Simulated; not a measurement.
# H3InS2: molecular dynamics, part 2 of 2

The plan is to follow the molecule's vibrations and see whether its bonds hold. The start is relaxed first. Runs: 150 steps of 0.5 fs under a Langevin thermostat at 200 K; 150 steps of 1 fs under a Langevin thermostat at 700 K. SMILES of the start: [SH][InH][SH].

RKS B3LYP-D4/def2-SVP. Earlier steps stand in the parts before.

## (7) Run 2

150 steps of 1 fs under a Langevin thermostat at 700 K, starting from the last frame of an earlier run, with new velocities.

File input.yaml:

```yaml
crystal:
  periodic: [false, false, false]
  atoms:
    - { symbol: S, position_ang: [-0.857614, -1.833065, -0.066998] }
    - { symbol: In, position_ang: [0.311843, 0.347053, -0.395122] }
    - { symbol: S, position_ang: [0.522584, 2.04562, 1.325044] }
    - { symbol: H, position_ang: [-0.377696, -2.231937, -1.261745] }
    - { symbol: H, position_ang: [1.097702, 0.717764, -1.915318] }
    - { symbol: H, position_ang: [-0.063946, 1.307052, 2.258903] }
basis:
  gaussian: { orbitals: def2-SVP }
hamiltonian:
  xc: b3lyp
  dispersion: d4
md:
  timestep: 1.0
  n_steps: 150
  ensemble: nvt_langevin
  temperature: 700.0
  initial_velocities: maxwell_boltzmann
  seed: 932251
  friction: 0.05
scf:
  lower_state_search: "off"
```

On the command line:

```bash
$ dft run input.yaml --threads 1 --pin off --max-ram 2048MiB --backend cpu --events-out ev --progress --plain --runs-dir out
```

Output, shortened:

```text
Warning: RAYON_NUM_THREADS=1 ignored (pool sized by the plan → 1); use --threads N
[...]
Functional definition: B3LYP
[...]
870 factors; integrals over basis functions are off by at most 3.1e-4 eV
[...]
mean field -26890.84847848 eV, -988.2204543124 hartree, gradient 3.2e-6 eV, S^2 0.000000; 0 other end points of the search recorded, 0 dependent functions left out
[...]
reference -26890.84872565 eV, -988.2204633958 hartree; 28, 28 occupied and 49, 49 virtual orbitals, 870 factors
md step     0: t =     0.00 fs  T =   583.3 K  F+E_penalty+E_count = -26891.06503744 eV  E_kin = 0.452410 eV  (13 SCF iters)
[...]
md step    19: t =    19.00 fs  T =   352.3 K  F+E_penalty+E_count = -26890.92400212 eV  E_kin = 0.273246 eV  (19 SCF iters, 3 dispersion substeps)
[...]
md step    38: t =    38.00 fs  T =   815.8 K  F+E_penalty+E_count = -26890.78963465 eV  E_kin = 0.632676 eV  (19 SCF iters, 5 dispersion substeps)
[...]
md step    57: t =    57.00 fs  T =   766.3 K  F+E_penalty+E_count = -26890.87191409 eV  E_kin = 0.594274 eV  (19 SCF iters, 5 dispersion substeps)
[...]
md step    74: t =    74.00 fs  T =   494.2 K  F+E_penalty+E_count = -26890.90071762 eV  E_kin = 0.383319 eV  (19 SCF iters, 5 dispersion substeps)
md step    75: t =    75.00 fs  T =   446.5 K  F+E_penalty+E_count = -26890.88549168 eV  E_kin = 0.346293 eV  (19 SCF iters, 5 dispersion substeps)
```

## (8) The log goes on: dynamics from the last frame of an earlier run

Output, continued, shortened:

```text
md step    76: t =    76.00 fs  T =   529.0 K  F+E_penalty+E_count = -26890.87891910 eV  E_kin = 0.410260 eV  (19 SCF iters, 5 dispersion substeps)
[...]
md step    94: t =    94.00 fs  T =   824.9 K  F+E_penalty+E_count = -26890.91623136 eV  E_kin = 0.639752 eV  (19 SCF iters, 5 dispersion substeps)
[...]
md step   112: t =   112.00 fs  T =   634.2 K  F+E_penalty+E_count = -26890.72642283 eV  E_kin = 0.491879 eV  (18 SCF iters, 5 dispersion substeps)
[...]
md step   130: t =   130.00 fs  T =   622.6 K  F+E_penalty+E_count = -26890.88314889 eV  E_kin = 0.482847 eV  (18 SCF iters, 5 dispersion substeps)
[...]
md step   148: t =   148.00 fs  T =   551.1 K  F+E_penalty+E_count = -26891.00994955 eV  E_kin = 0.427381 eV  (19 SCF iters, 5 dispersion substeps)
[...]
md step   149: t =   149.00 fs  T =   463.8 K  F+E_penalty+E_count = -26891.00080443 eV  E_kin = 0.359708 eV  (19 SCF iters, 5 dispersion substeps)
[...]
md step   150: t =   150.00 fs  T =   527.2 K  F+E_penalty+E_count = -26890.98211813 eV  E_kin = 0.408863 eV  (19 SCF iters, 5 dispersion substeps)
Total energy: -26890.98236838 eV, -988.2253746753 hartree
Atom 0 at    -0.373090    -1.784618    -0.328012 Å, force     0.589723     0.286860    -0.540339 eV/Å
Atom 1 at     0.396871     0.548137    -0.516993 Å, force    -0.041743     0.385658    -0.055414 eV/Å
Atom 2 at     0.568758     2.149961     1.381328 Å, force     0.016327     0.070378    -0.855921 eV/Å
Atom 3 at     0.265259    -2.023214    -1.533484 Å, force    -0.420549     0.001669     0.569047 eV/Å
Atom 4 at     0.726171     1.223945    -2.139619 Å, force    -0.063220    -0.231035     0.573984 eV/Å
Atom 5 at     0.567709     1.317125     2.422518 Å, force    -0.080538    -0.513530     0.308644 eV/Å
Dipole moment:     0.131448    -0.129605    -0.162310 e Å
Checks for a lower state left out: stability, starts, cluster_reference, orbital_swaps, neighbouring_geometries, increment
```

Run time: 6 min. Hardware: 1 thread of Intel Xeon Platinum 8488C (Sapphire Rapids), shared host; peak memory 0.26 GiB.

## (9) Frames and traces

The trajectory, every 8 steps (energies from step 0):

| time (fs) | T (K) | potential energy change (meV/atom) |
| --- | --- | --- |
| 0.0 | 583 | 0.0 |
| 8.0 | 537 | 9.9 |
| 16.0 | 447 | 19.8 |
| 24.0 | 605 | 22.4 |
| 32.0 | 771 | 22.9 |
| 40.0 | 855 | 48.9 |
| 48.0 | 1104 | 13.0 |
| 56.0 | 730 | 32.3 |
| 64.0 | 340 | 37.0 |
| 72.0 | 641 | 15.5 |
| 80.0 | 549 | 45.9 |
| 88.0 | 756 | 50.6 |
| 96.0 | 803 | 35.6 |
| 104.0 | 846 | 46.6 |
| 112.0 | 634 | 56.4 |
| 120.0 | 1046 | 26.7 |
| 128.0 | 747 | 19.9 |
| 136.0 | 597 | 35.3 |
| 144.0 | 473 | 13.5 |
| 150.0 | 527 | 13.8 |

time (fs), T (K) and a bar:
```
      0.0        583 ############
      7.0        469 ########
     13.0        305 ##
     20.0        371 ####
     26.0        814 ####################
     33.0        971 #########################
     39.0        884 ######################
     46.0       1027 ###########################
     52.0        581 ############
     59.0        250 
     65.0        359 ####
     72.0        641 ##############
     78.0        484 ########
     85.0        474 ########
     91.0        710 ################
     98.0        923 #######################
    104.0        846 #####################
    111.0        516 #########
    117.0        636 #############
    124.0       1113 ##############################
    130.0        623 #############
    137.0        598 ############
    143.0        455 #######
    150.0        527 ##########
```

## (10) Positions and forces

Extended XYZ, with forces in eV/Å:

```xyz
6
time_fs=19.0 T=352 dE=0.1410
S    -0.749   -1.782   -0.073   -0.792   -0.246    1.199
In    0.318    0.314   -0.424    1.144    0.655   -0.830
S     0.455    2.084    1.297    0.436    0.258   -1.289
H    -0.436   -2.438   -1.183    0.360   -0.062   -0.750
H     1.314    0.451   -1.950   -0.559    0.108    0.751
H    -0.093    1.366    2.245   -0.588   -0.712    0.919
6
time_fs=38.0 T=816 dE=0.2754
S    -0.713   -1.754   -0.170   -0.004   -0.018   -0.722
In    0.364    0.354   -0.444    1.168    1.773   -0.112
S     0.365    2.043    1.388   -0.887   -1.236    0.421
H    -0.561   -1.718   -1.537   -0.258   -0.564    0.376
H     1.397    1.086   -1.819   -0.792   -0.714    0.754
H    -0.469    1.265    2.224    0.772    0.758   -0.717
6
time_fs=56.0 T=730 dE=0.1940
S    -0.628   -1.808   -0.216    0.054    0.037    0.761
In    0.368    0.429   -0.433   -0.678   -0.263   -0.348
S     0.246    1.984    1.446   -0.653   -0.296    0.488
H    -1.015   -1.912   -1.495    0.072    0.107   -0.423
H     0.680    0.704   -2.130    0.241    0.252    0.316
H    -0.827    1.440    2.177    0.963    0.162   -0.793
6
time_fs=75.0 T=447 dE=0.1795
S    -0.556   -1.788   -0.141    0.167    0.048    0.448
In    0.346    0.433   -0.438   -0.231    0.967   -0.358
S     0.201    2.049    1.412   -0.259   -0.952    0.054
H    -0.666   -1.633   -1.462   -0.224   -0.434   -0.597
H     0.465    1.006   -2.130    0.192   -0.223    0.588
H    -0.491    1.068    2.099    0.355    0.594   -0.135
6
time_fs=94.0 T=825 dE=0.1488
S    -0.475   -1.716   -0.189   -0.338   -1.053    0.368
In    0.358    0.444   -0.424    0.226    2.228   -0.323
S     0.274    2.145    1.378   -0.094   -0.602   -0.082
H    -0.324   -1.998   -1.497    0.015   -0.065   -0.200
H     0.702    1.437   -1.858    0.074   -0.586    0.262
H    -0.382    1.370    2.281    0.117    0.078   -0.026
6
time_fs=112.0 T=634 dE=0.3386
S    -0.332   -1.712   -0.241   -0.879   -1.688    0.679
In    0.375    0.505   -0.413    0.742    0.281   -0.352
S     0.308    2.106    1.352    0.257    1.128   -0.556
H     0.127   -2.470   -1.281    0.138    0.742   -0.010
H     1.337    0.844   -1.765    0.125    0.379   -0.408
H    -0.012    1.472    2.461   -0.381   -0.841    0.647
6
time_fs=131.0 T=625 dE=0.2097
S    -0.326   -1.813   -0.301   -0.074    0.738    0.343
In    0.389    0.557   -0.477    0.396   -0.101   -0.995
S     0.434    2.127    1.340   -0.099   -0.921    0.671
H     0.705   -1.978   -1.138    0.255   -0.384   -0.381
H     1.225    1.067   -1.987   -0.404   -0.233    0.471
H     0.413    0.974    2.118   -0.074    0.901   -0.111
6
time_fs=150.0 T=527 dE=0.0829
S    -0.373   -1.785   -0.328    0.590    0.287   -0.540
In    0.397    0.548   -0.517   -0.042    0.386   -0.055
S     0.569    2.150    1.381    0.016    0.070   -0.856
H     0.265   -2.023   -1.534   -0.420    0.002    0.569
H     0.726    1.224   -2.140   -0.063   -0.231    0.574
H     0.568    1.317    2.422   -0.081   -0.513    0.309
```

On run 2: Against a set 700 K the second half averages 695 K with a spread of 204 K. The bonding pattern survives the run.

## (11) Summary of results

This closing draws on all 2 parts.

| quantity | value |
| --- | --- |
| relaxation of the start | 3 moves, 0.038 eV lower |
| run 1: length | 150 steps of 0.5 fs |
| run 1: temperature, first and last step | 167 and 206 K |
| run 1: temperature, second half | mean 186 K, from 133 to 249 K |
| run 1: potential energy, second half | +19 meV/atom from this run's first step |
| run 1: bonds formed or broken | 0 |
| run 2: length | 150 steps of 1 fs |
| run 2: temperature, first and last step | 583 and 527 K |
| run 2: temperature, second half | mean 695 K, from 417 to 1279 K |
| run 2: potential energy, second half | +36 meV/atom from this run's first step |
| run 2: bonds formed or broken | 0 |

Mean temperatures of the second halves: 186 K, 695 K. No bond formed or broke in any run. A run of 150 fs with 6 atoms shows the motion but fixes no equilibrium value. The nuclei move classically, without zero-point motion, which matters most for hydrogen.
